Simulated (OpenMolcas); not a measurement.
# SOS-MP2/def2-TZVPD (Cholesky decomposition, core potential) run of SbH3O2 (SMILES [OH][SbH][OH])

What is the energy change on altering one bond length of SbH3O2 at SOS-MP2/def2-TZVPD (Cholesky decomposition, core potential)? 

The results are computed with OpenMolcas 26.06.

6 further runs of the same task are left out: 6 set aside as unsound or not needed.

## 1. The system as given

SbH3O2 has 6 atoms, charge 0, and is taken as a singlet. As SMILES, `[OH][SbH][OH]`. Geometry: a GFN2-xTB relaxation, a rough one for these elements and not checked as a minimum. This is one conformer, not always the lowest.

Bond lengths: O1–Sb2 1.973 Å, Sb2–O3 1.929 Å, O1–H4 0.955 Å, Sb2–H5 1.722 Å, O3–H6 0.959 Å. Angles: O1–Sb2–O3 89.9°, O1–Sb2–H5 91.1°, O3–Sb2–H5 94.0°, Sb2–O1–H4 113.5°, Sb2–O3–H6 108.0°.

## 2. A single-point energy at SOS-MP2/def2-TZVPD (Cholesky decomposition, core potential)

Contents of job.inp:

```
&GATEWAY
BasLib = $CurrDir
Coord
6
angstrom
O       -1.066100      -0.660710      -0.207160
Sb       0.551070       0.262610      -0.859830
O        1.461070      -0.177390       0.782660
H       -1.707670      -0.835450      -0.892030
H       -0.034890       1.771550      -0.272670
H        0.796520      -0.360610       1.449030
Basis = def2-TZVPD
Group = NoSym
&SEWARD
High
&SCF
PrOrbitals = 1 1
&MBPT2
SOSMP2
Frozen = 6
```

The basis set def2-TZVPD is read from a file made from the Basis Set Exchange's data (not shown).

The run is started by

```
$ export MOLCAS_MEM=1860
$ pymolcas job.inp > job.log
```

The log of the run:

```text
--- Start Module: gateway ---
[...]
--- Stop Module: gateway /rc=_RC_ALL_IS_WELL_ ---
[...]
      Basis functions          163
[...]
--- Start Module: scf ---
[...]
       Convergence after  12 Iterations
[...]
::    Total SCF energy                               -390.8168312053
[...]
      Total spin, S                                     0.0000000000
[...]
      Total electronic charge=   42.000000
      Total            charge=   -0.000000
[...]
      Dipole Moment (debye):
      Origin of the operator (angstrom)=    0.4617    0.1214   -0.6059
                   X= -1.1122E+00               Y=  5.5929E-01               Z= -2.2686E+00           Total=  2.5877E+00
      Quadrupole Moment (debye*angstrom):
[...]
--- Stop Module: scf /rc=_RC_ALL_IS_WELL_ ---
[...]
--- Start Module: mbpt2 ---
[...]
WARNING!
Default frozen orbitals as non valence orbitals is overwritten by user input.
Default values:   2
[...]
::    Total MBPT2 energy                             -391.5811269419
[...]
--- Stop Module: mbpt2 /rc=_RC_ALL_IS_WELL_ ---
[...]
```

Run time: 44 s. Hardware: 1 thread of Arm Neoverse V1, shared host; peak memory 0.2 GiB.

## 3. The distorted shape

Contents of job.inp:

```
* H3O2Sb SOS-MP2
>>> EXPORT MOLCAS_PRINT=2

&GATEWAY
 BasLib
 $CurrDir
 Coord
 6
 angstrom
 O       -1.157122      -0.616699      -0.371449
 Sb       0.460048       0.306621      -1.024119
 O        1.461070      -0.177390       0.782660
 H       -1.798692      -0.791439      -1.056319
 H       -0.125912       1.815561      -0.436959
 H        0.796520      -0.360610       1.449030
 Basis
 def2-TZVPD
 Group
 NoSym

&SEWARD
 High

&SCF
 PrOrbitals
 1 1

&MBPT2
 SOSMP2
 Frozen
 6
```

The basis set def2-TZVPD is read from a file made from the Basis Set Exchange's data (not shown).

The run is started by

```
$ export MOLCAS_MEM=1860
$ pymolcas job.inp > job.log
```

The log of the run:

```text
--- Start Module: gateway ---
[...]
--- Stop Module: gateway /rc=_RC_ALL_IS_WELL_ ---
[...]
      Basis functions          163
[...]
--- Start Module: scf ---
[...]
       Convergence after  13 Iterations
[...]
::    Total SCF energy                               -390.8034421012
[...]
      Total spin, S                                     0.0000000000
[...]
      Total electronic charge=   42.000000
      Total            charge=   -0.000000
[...]
      Dipole Moment (debye):
      Origin of the operator (angstrom)=    0.3806    0.1606   -0.7522
                   X= -1.6535E+00               Y=  8.4829E-01               Z= -3.1027E+00           Total=  3.6167E+00
      Quadrupole Moment (debye*angstrom):
[...]
--- Stop Module: scf /rc=_RC_ALL_IS_WELL_ ---
[...]
--- Start Module: mbpt2 ---
[...]
WARNING!
Default frozen orbitals as non valence orbitals is overwritten by user input.
Default values:   2
[...]
::    Total MBPT2 energy                             -391.5713716147
[...]
--- Stop Module: mbpt2 /rc=_RC_ALL_IS_WELL_ ---
[...]
```

Run time: 42 s. Hardware: 1 thread of Arm Neoverse V1, shared host; peak memory 0.2 GiB.

## 4. What came out

At SOS-MP2/def2-TZVPD (Cholesky decomposition, core potential), 6 core orbitals frozen:

```
                                                          quantity          value
                                         first shape: total energy  -391.58113 Eh
                   first shape: dipole moment (mean-field density)         2.59 D
                  first shape: HOMO energy (Hartree–Fock orbitals)      -10.14 eV
                  first shape: LUMO energy (Hartree–Fock orbitals)        1.18 eV
                first shape: HOMO–LUMO gap (Hartree–Fock orbitals)       11.32 eV
          first shape: correlation energy (6 core orbitals frozen)     -764.3 mEh
                                     distorted shape: total energy  -391.57137 Eh
               distorted shape: dipole moment (mean-field density)         3.62 D
              distorted shape: HOMO energy (Hartree–Fock orbitals)      -10.43 eV
              distorted shape: LUMO energy (Hartree–Fock orbitals)        0.90 eV
            distorted shape: HOMO–LUMO gap (Hartree–Fock orbitals)       11.33 eV
      distorted shape: correlation energy (6 core orbitals frozen)     -767.9 mEh
energy change with the Sb2–O3 bond stretched from 1.929 to 2.121 Å       0.265 eV
```

**Reading.** With the Sb2–O3 bond stretched from 1.929 to 2.121 Å the energy rises by 0.27 eV (6.1 kcal/mol). The first shape isn't relaxed at this level, so the change isn't measured from a minimum. Mulliken charges (first shape) of the mean-field density run from -0.83 on O1 to +0.98 on Sb2; in a basis this large or diffuse they mean little.
